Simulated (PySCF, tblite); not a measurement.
# C3H11BNP: geometry, infrared bands and NMR shifts

Aim: predict the infrared bands and NMR shifts of C3H11BNP (`CCNB(C)P`).

The runs use tblite 0.8.0 and PySCF 2.14.0, with density-fitted response routines of our own; the level of theory stands in each step. All values are computed, except where a source is named. Atoms count from 0, in the outputs and in this text.

## 1. The molecule as given

17 atoms, charge 0, multiplicity 1; geometry from: force field or distance geometry start.

Bonds of the start (Å): C0–C1 1.51, C1–N2 1.49, N2–B3 1.52, B3–C4 1.60, B3–P5 1.93, C0–H6 1.12, C0–H7 1.11, C0–H8 1.11, C1–H9 1.11, C1–H10 1.10, N2–H11 1.05, C4–H12 1.11, C4–H13 1.12, C4–H14 1.10, P5–H15 1.46, P5–H16 1.45.

## 2. Geometry optimisation with GFN2-xTB

Job settings and geometry (Å):

```
{"job": {"kind": "relax", "xc": "GFN2-xTB", "basis": "xTB"}, "charge": 0, "multiplicity": 1}
C     -2.727900    -0.244600    -0.287400
C     -1.278800     0.062500    -0.601900
N     -0.472900    -0.015000     0.643100
B      1.007200     0.153900     0.320700
C      1.999800    -1.053500     0.654300
P      1.688400     1.818700    -0.366800
H     -3.142700     0.516100     0.415800
H     -2.826300    -1.248000     0.167800
H     -3.324100    -0.212200    -1.223900
H     -0.917800    -0.697800    -1.323900
H     -1.206800     1.069500    -1.051000
H     -0.756200     0.785400     1.259200
H      1.944300    -1.294900     1.737800
H      3.045700    -0.769900     0.382700
H      1.701200    -1.932700     0.056000
H      2.778100     1.891000     0.608900
H      2.481800     1.183600    -1.401200
```

The run is started by

```bash
OMP_NUM_THREADS=1 python probes_run.py task.json out
```

One launch serves the whole session: the jobs run in the order shown.

Output:

```text
step      E/eV     max force
  0    -507.98192    1.656
  1    -508.15217    0.887
  2    -508.24181    0.536
  3    -508.25556    0.377
  4    -508.27447    0.260
  5    -508.28116    0.208
  6    -508.28669    0.123
  7    -508.28831    0.121
  8    -508.28987    0.107
  9    -508.29116    0.093
 10    -508.29261    0.092
 11    -508.29422    0.144
 12    -508.29640    0.177
 13    -508.29903    0.156
 14    -508.30166    0.138
 15    -508.30378    0.151
 16    -508.30559    0.137
 17    -508.30742    0.138
 18    -508.30926    0.139
 19    -508.31114    0.133
 20    -508.31336    0.207
 21    -508.31687    0.273
 22    -508.32406    0.493
 23    -508.33580    0.670
 24    -508.35672    0.716
 25    -508.41208    1.108
 26    -508.46607    2.004
 27    -508.53275    1.269
 28    -508.64331    0.909
 29    -508.73584    1.565
 30    -508.79447    0.610
 31    -508.87110    0.686
 32    -508.93672    0.713
 33    -508.97364    0.499
 34    -509.01864    0.427
 35    -509.04585    0.407
 36    -509.06896    0.361
 37    -509.09154    0.348
 38    -509.11152    0.387
 39    -509.13334    0.384
 40    -509.15451    0.313
 41    -509.17345    0.274
 42    -509.18973    0.285
 43    -509.20447    0.367
 44    -509.21627    0.289
 45    -509.22472    0.208
 46    -509.23122    0.191
 47    -509.23816    0.271
 48    -509.24630    0.276
 49    -509.25386    0.174
 50    -509.25930    0.190
 51    -509.26481    0.194
 52    -509.27117    0.212
 53    -509.27874    0.231
 54    -509.28593    0.189
 55    -509.29222    0.198
 56    -509.29711    0.202
 57    -509.30186    0.183
 58    -509.30764    0.206
 59    -509.31368    0.157
 60    -509.31834    0.190
 61    -509.32232    0.205
 62    -509.32699    0.195
 63    -509.33316    0.198
 64    -509.33923    0.197
 65    -509.34448    0.325
 66    -509.34924    0.173
 67    -509.35474    0.153
 68    -509.35908    0.177
 69    -509.36306    0.167
 70    -509.36617    0.147
 71    -509.36824    0.157
 72    -509.37010    0.140
 73    -509.37206    0.123
 74    -509.37411    0.127
 75    -509.37593    0.104
 76    -509.37737    0.087
 77    -509.37851    0.106
 78    -509.37975    0.089
 79    -509.38124    0.083
 80    -509.38330    0.098
 81    -509.38532    0.085
 82    -509.38756    0.115
 83    -509.38952    0.093
 84    -509.39116    0.156
 85    -509.39246    0.085
 86    -509.39364    0.066
 87    -509.39488    0.075
 88    -509.39575    0.071
 89    -509.39679    0.070
 90    -509.39747    0.062
 91    -509.39814    0.059
 92    -509.39894    0.067
 93    -509.39996    0.072
 94    -509.40087    0.060
 95    -509.40156    0.070
 96    -509.40223    0.084
 97    -509.40334    0.094
 98    -509.40529    0.098
 99    -509.40813    0.102
100    -509.41090    0.110
101    -509.41317    0.102
102    -509.41499    0.100
103    -509.41646    0.100
104    -509.41804    0.076
105    -509.41913    0.073
106    -509.41964    0.073
107    -509.42028    0.077
108    -509.42121    0.059
109    -509.42203    0.061
110    -509.42279    0.061
111    -509.42363    0.058
112    -509.42489    0.108
113    -509.42611    0.074
114    -509.42738    0.073
115    -509.42792    0.073
116    -509.42932    0.085
117    -509.43108    0.108
118    -509.43363    0.114
119    -509.43585    0.120
120    -509.43764    0.119
121    -509.43920    0.117
122    -509.44087    0.110
123    -509.44250    0.070
124    -509.44329    0.065
125    -509.44436    0.071
126    -509.44532    0.081
127    -509.44648    0.088
128    -509.44774    0.101
129    -509.44945    0.163
130    -509.45096    0.126
131    -509.45293    0.095
132    -509.45415    0.093
133    -509.45484    0.058
134    -509.45532    0.049
135    -509.45561    0.054
136    -509.45575    0.052
137    -509.45599    0.036
138    -509.45621    0.027
139    -509.45638    0.033
140    -509.45650    0.034
141    -509.45662    0.026
142    -509.45673    0.023
143    -509.45683    0.026
144    -509.45692    0.023
145    -509.45702    0.028
146    -509.45715    0.034
147    -509.45734    0.040
148    -509.45757    0.032
149    -509.45779    0.031
150    -509.45796    0.063
151    -509.45810    0.032
152    -509.45826    0.029
153    -509.45842    0.019
154    -509.45854    0.020
155    -509.45866    0.018
156    -509.45873    0.023
157    -509.45881    0.026
158    -509.45890    0.032
159    -509.45902    0.024
160    -509.45915    0.060
161    -509.45929    0.035
162    -509.45949    0.028
163    -509.45980    0.036
164    -509.46009    0.052
165    -509.46076    0.079
166    -509.46160    0.092
167    -509.46273    0.086
168    -509.46398    0.077
169    -509.46496    0.074
170    -509.46096    0.333
171    -509.46619    0.080
172    -509.46648    0.085
173    -509.46734    0.054
174    -509.46821    0.100
175    -509.46877    0.096
176    -509.46975    0.069
177    -509.47030    0.055
178    -509.47081    0.092
179    -509.47139    0.064
180    -509.47192    0.057
181    -509.47252    0.069
182    -509.47282    0.056
183    -509.47302    0.057
184    -509.47323    0.039
185    -509.47335    0.024
186    -509.47343    0.022
187    -509.47355    0.026
188    -509.47367    0.025
189    -509.47378    0.025
190    -509.47389    0.027
191    -509.47399    0.042
192    -509.47415    0.029
193    -509.47430    0.023
194    -509.47454    0.031
195    -509.47470    0.037
196    -509.47493    0.038
197    -509.47506    0.027
198    -509.47522    0.026
199    -509.47532    0.028
200    -509.47544    0.024
201    -509.47554    0.022
202    -509.47564    0.025
203    -509.47573    0.039
204    -509.47582    0.024
205    -509.47594    0.016
206    -509.47612    0.027
207    -509.47622    0.023
208    -509.47644    0.029
209    -509.47669    0.027
210    -509.47692    0.058
211    -509.47722    0.070
212    -509.47768    0.037
213    -509.47795    0.023
214    -509.47814    0.028
215    -509.47839    0.027
216    -509.47854    0.037
217    -509.47863    0.038
218    -509.47872    0.028
219    -509.47879    0.030
220    -509.47884    0.017
221    -509.47889    0.025
222    -509.47893    0.020
223    -509.47898    0.022
224    -509.47904    0.024
225    -509.47907    0.024
226    -509.47912    0.022
227    -509.47918    0.020
228    -509.47928    0.030
229    -509.47939    0.043
230    -509.47952    0.043
231    -509.47965    0.021
232    -509.47973    0.017
233    -509.47978    0.029
234    -509.47983    0.025
235    -509.47987    0.013
236    -509.47990    0.013
237    -509.47992    0.011
238    -509.47994    0.006
```

Step by step: (not every step is listed)

```
step  energy from step 0 (eV)  largest force (eV/Å)
   0                   0.0000                1.6562
   1                  -0.1703                0.8874
   2                  -0.2599                0.5363
   3                  -0.2736                0.3774
   4                  -0.2926                0.2599
   5                  -0.2992                0.2082
   6                  -0.3048                0.1229
   7                  -0.3064                0.1212
   8                  -0.3080                0.1073
  30                  -0.8125                0.6096
  52                  -1.2892                0.2116
  74                  -1.3922                0.1274
  96                  -1.4203                0.0845
 118                  -1.4517                0.1143
 140                  -1.4746                0.0340
 162                  -1.4776                0.0279
 184                  -1.4913                0.0386
 206                  -1.4942                0.0267
 228                  -1.4974                0.0302
 233                  -1.4979                0.0286
 234                  -1.4979                0.0247
 235                  -1.4980                0.0132
 236                  -1.4980                0.0125
 237                  -1.4980                0.0111
 238                  -1.4980                0.0065
```

Distances of close pairs at the start and the end, largest changes first:

```
  bond  before (Å)  after (Å)  change (Å)
 N2–B3       1.524      1.380      -0.144
P5–H15       1.464      1.384      -0.081
P5–H16       1.450      1.386      -0.064
 C1–N2       1.485      1.447      -0.038
N2–H11       1.049      1.012      -0.037
 C0–H6       1.116      1.087      -0.029
C4–H13       1.117      1.090      -0.028
 C0–H8       1.111      1.087      -0.024
```

The final coordinates are the input of the step that follows.

## 3. Vibrational analysis with GFN2-xTB

Job settings and geometry (Å):

```
{"job": {"kind": "ir", "xc": "GFN2-xTB", "basis": "xTB"}, "charge": 0, "multiplicity": 1}
C     -2.576792     0.054343    -0.164102
C     -1.249987     0.086588    -0.916386
N     -0.195127    -0.550246    -0.157368
B      0.995613    -0.008238     0.283106
C      1.987438    -0.873441     1.169698
P      1.416816     1.830725    -0.130768
H     -2.475473     0.561779     0.792082
H     -2.888003    -0.972563     0.018484
H     -3.348791     0.551548    -0.744984
H     -1.363809    -0.416967    -1.885446
H     -0.956000     1.124047    -1.099982
H     -0.428712    -1.506200     0.078114
H      2.275098    -0.336113     2.072470
H      2.911950    -1.081033     0.631681
H      1.567482    -1.830984     1.473520
H      2.782148     1.727933     0.070038
H      1.539150     1.650852    -1.500065
```

Output:

```text
mode    cm-1     km/mol
  1      46.2      0.59
  2      89.1      1.60
  3     120.1      1.69
  4     141.4      3.60
  5     169.0      2.52
  6     219.2      0.14
  7     246.7      0.29
  8     321.3      5.88
  9     394.0      0.26
 10     436.4      0.40
 11     533.1      8.07
 12     659.0     44.43
 13     711.0     22.41
 14     763.1      8.52
 15     821.6      5.78
 16     858.9      5.31
 17     867.8     74.53
 18     956.5     14.69
 19    1015.4     63.06
 20    1084.3      9.92
 21    1114.6      7.14
 22    1132.1     69.48
 23    1155.5     21.96
 24    1247.5     10.97
 25    1296.3     42.99
 26    1343.0     10.26
 27    1395.3     23.95
 28    1405.7      6.14
 29    1466.3     30.13
 30    1478.4    170.66
 31    1491.7      3.61
 32    1496.0      1.27
 33    1497.3      1.67
 34    1506.8     24.81
 35    2282.9    144.02
 36    2376.3    177.01
 37    2897.1     64.07
 38    2957.9     31.11
 39    3003.2     36.23
 40    3011.2     65.43
 41    3022.5     11.96
 42    3027.4     44.91
 43    3045.3     25.67
 44    3048.3     27.82
 45    3401.4      5.92
```

Which atoms move in the most intense modes:

```
cm⁻¹  km/mol                                 atoms
 868    74.5  H13 32 %, H12 19 %, B3 19 %, C4 17 %
1015    63.1            B3 43 %, C4 15 %, H14 11 %
1132    69.5            N2 22 %, C1 21 %, H10 18 %
1478   170.7             N2 33 %, B3 21 %, H9 11 %
2283   144.0                    H16 67 %, H15 31 %
2376   177.0                    H15 66 %, H16 30 %
2897    64.1                               H9 92 %
3011    65.4                    H14 70 %, H12 22 %
```

## 4. Nuclear shieldings: PBE0/pcSseg-1

Settings changed since step 3:

```diff
@@ -1,2 +1,2 @@
-{"job": {"kind": "ir", "xc": "GFN2-xTB", "basis": "xTB"}, "charge": 0, "multiplicity": 1}
+{"job": {"kind": "nmr", "xc": "PBE0", "basis": "pcSseg-1"}, "charge": 0, "multiplicity": 1}
 C     -2.576792     0.054343    -0.164102
```

Method: GIAO PBE0/pcSseg-1 NMR shielding, non-relativistic, gas phase.

Output:

```text
coarse grid: 13856 points
cycle   1  E = -541.4404557210  dE =  4.224e-01  |g| = 4.494e-01  |ddm| = 3.423e+00
cycle   2  E = -541.4337635398  dE =  6.692e-03  |g| = 4.876e-01  |ddm| = 8.628e-01
cycle   3  E = -541.4942911402  dE = -6.053e-02  |g| = 5.224e-02  |ddm| = 4.664e-01
cycle   4  E = -541.4947907144  dE = -4.996e-04  |g| = 2.943e-02  |ddm| = 7.617e-02
cycle   5  E = -541.4949716947  dE = -1.810e-04  |g| = 5.734e-03  |ddm| = 2.279e-02
cycle   6  E = -541.4949796767  dE = -7.982e-06  |g| = 1.772e-03  |ddm| = 8.722e-03
final grid: 126848 points
cycle   7  E = -541.5267746713  dE = -3.449e-05  |g| = 8.578e-03  |ddm| = 2.894e-02
cycle   8  E = -541.5267676340  dE =  7.037e-06  |g| = 1.002e-02  |ddm| = 1.784e-02
cycle   9  E = -541.5267940641  dE = -2.643e-05  |g| = 8.238e-04  |ddm| = 1.008e-02
cycle  10  E = -541.5267942027  dE = -1.386e-07  |g| = 2.192e-04  |ddm| = 7.228e-04
cycle  11  E = -541.5267942123  dE = -9.632e-09  |g| = 4.621e-05  |ddm| = 1.969e-04
cycle  12  E = -541.5267942129  dE = -5.375e-10  |g| = 1.595e-05  |ddm| = 6.500e-05
converged SCF energy = -541.5267942129

GIAO shielding tensors (ppm)
atom      isotropic    diamagn.    paramagn.     s11        s22        s33       span
  0 C      166.026     247.263     -81.237    149.026    162.607    186.446     37.420
  1 C      140.677     244.844    -104.167    121.343    133.948    166.740     45.398
  2 N      116.860     323.473    -206.613     14.400    154.362    181.818    167.418
  3 B       55.103     195.964    -140.861     21.660     31.531    112.118     90.459
  4 C      175.899     252.723     -76.824    162.643    169.725    195.330     32.687
  5 P      581.014     968.529    -387.515    515.173    604.810    623.060    107.886
  6 H       30.497      30.109       0.388     26.677     29.505     35.308      8.631
  7 H       30.619      29.541       1.078     26.870     28.791     36.194      9.324
  8 H       30.591      27.796       2.795     26.266     27.566     37.940     11.674
  9 H       28.507      30.104      -1.597     23.489     27.870     34.161     10.672
 10 H       28.592      31.901      -3.308     22.929     29.758     33.091     10.162
 11 H       27.399      35.273      -7.874     21.501     28.801     31.896     10.394
 12 H       30.989      30.932       0.057     27.084     29.764     36.120      9.036
 13 H       31.070      30.654       0.415     27.218     29.193     36.798      9.580
 14 H       31.598      32.231      -0.633     27.191     30.002     37.601     10.410
 15 H       30.513      31.149      -0.637     25.302     28.425     37.811     12.510
 16 H       30.152      31.005      -0.853     24.963     28.375     37.118     12.154
```

It took 79 s on 1 thread of Intel Xeon at 2.50GHz, shared host; peak memory 0.75 GiB.

Shifts follow as δ = σ(reference) − σ, with reference shieldings (ppm) from runs at the same level and on the same kind of geometry: 1H TMS 31.72, 13C TMS 186.9, 15N NH3 267.7, 31P H3PO4 318.4, 11B BF3·OEt2 100.1. The references are single molecules in the gas phase, so shifts against H2O, NH3, PH3, H3PO4 or CFCl3 are not on the usual liquid scales and can be off by tens of ppm. Atoms listed in one row are averaged.

```
        atoms                              environment  σ (ppm)  δ (ppm)  δ scaled to CDCl3
           C1                      sp3 CH2 bonded to N    140.7     46.2               43.2
           C0                            methyl carbon    166.0     20.9               18.5
           C4                methyl carbon bonded to B    175.9     11.0                8.8
          H11    hydrogen on a nitrogen bonded to C, B    27.40     4.32                  –
      H9, H10       hydrogen on an sp3 CH2 bonded to N    28.55     3.17               3.09
     H15, H16     hydrogen on a phosphorus bonded to B    30.33     1.38                  –
   H6, H7, H8              hydrogen on a methyl carbon    30.57     1.15               1.19
H12, H13, H14  hydrogen on a methyl carbon bonded to B    31.22     0.50               0.57
           N2               nitrogen bonded to C, B, H    116.9    150.9                  –
           B3                  boron bonded to C, N, P     55.1     45.0                  –
           P5              phosphorus bonded to B, 2 H    581.0   -262.6                  –
```

The scaled column applies a straight-line fit of computed shieldings to shifts measured in CDCl3 (root-mean-square error 0.16 ppm for H, 1.9 ppm for C).

Charges from the same density, by scheme (e):

```
atoms  Mulliken    IAO  Hirshfeld  ESP fit
   C0     -0.29  -0.42      -0.12    -0.40
   C1     -0.07  -0.13      -0.01     0.31
   N2     -0.49  -0.36      -0.16    -0.74
   B3      0.27   0.08       0.12     0.57
   C4     -0.50  -0.57      -0.20    -0.70
   P5     -0.17   0.01      -0.03    -0.46
```

Mayer bond orders: C0–C1 1.06, C1–N2 0.95, N2–B3 1.35, B3–C4 1.03, B3–P5 1.02.

Orbitals, density, ELF and potential are computed afterwards from the orbital file.

Frontier orbitals at PBE0/pcSseg-1, with the share of their density that lies nearest to each atom:

```
orbital  energy (eV)                     lies on
   HOMO        -6.77    P5 58 %; B3 10 %; N2 8 %
   LUMO         0.53  B3 41 %; H16 13 %; P5 13 %
```

ELF in a plane through or near 7 of the atoms.

Ten even steps from ' ' (0.00) to '@' (1.00):
```
                                                        
                                                        
                                                        
                ..--::                                  
              ==@@@@@@##                                
              **@@@@@@%%    ..::    ..**%%==            
            ..==@@@@@@==  ::%%%%..  ++@@@@@@++          
          ::++**--++##::  ==%%%%::  **@@@@@@++          
        ..**%%%%..==@@++==****##::..==%%@@**..          
          ==##**++%%**==--%%--####**@@**++####==        
            ......==::--::##++##==::%%##**@@@@%%::      
                ..==%%%%**..  ++%%##++::--@@@@%%..      
          ..##%%##==++**++..  @@@@@@##..  --==..        
          ++@@@@%%++++**##--  **@@@@%%                  
          --%%%%++==%%@@@@**    ==##--                  
            ----..--%%@@@@++                            
                  ..--++==..                            
                                                        
                                                        
                                                        
```
The map spans 12.1 Å across and 10.0 Å up, centred on the molecule. Atoms in the plane (x, y in Å): C1 (1.4, -0.4), N2 (0.2, 0.4), B3 (-1.0, 0.0), C4 (-2.2, 1.0), H7 (2.8, 1.3), H10 (1.2, -1.4), H14 (-1.9, 2.1).

On the surface of density 0.002 e/bohr³ the electrostatic potential runs from -1.24 V near P5 to 1.59 V near H11.

## 5. Outcome

| quantity | value |
| --- | --- |
| strongest single infrared mode (GFN2-xTB) | 2376 cm⁻¹, 177 km/mol |
| zero-point energy (GFN2-xTB) | 88.0 kcal/mol |
| 13C shifts against TMS (PBE0/pcSseg-1) | 46.2, 20.9, 11.0 ppm |
| 1H shifts against TMS (PBE0/pcSseg-1, means over atoms taken as alike) | 4.32, 3.17, 1.38, 1.15, 0.50 ppm |
| 15N shifts against NH3 (PBE0/pcSseg-1) | 150.9 ppm |
| 11B shifts against BF3·OEt2 (PBE0/pcSseg-1) | 45.0 ppm |
| 31P shifts against H3PO4 (PBE0/pcSseg-1) | -262.6 ppm |
| surface potential, least and greatest | -1.24 V and 1.59 V |

What this shows: Relaxing lowered the energy by 1.498 eV in 238 steps; the close pair that moved most is N2–B3, from 1.524 to 1.380 Å. All 45 modes are real, so the xTB geometry is a minimum. The strongest single mode, at 2376 cm⁻¹, moves mainly H15. GFN2-xTB is a fitted tight-binding method: band positions and strengths are rough. Its intensities can rank the bands wrongly. The most deshielded carbon is C1 (sp3 CH2 bonded to N), at 46.2 ppm: deshielded by the electronegative neighbour. At PBE0/pcSseg-1: The largest span, 167 ppm, is at N2, where the paramagnetic term is -207 ppm.
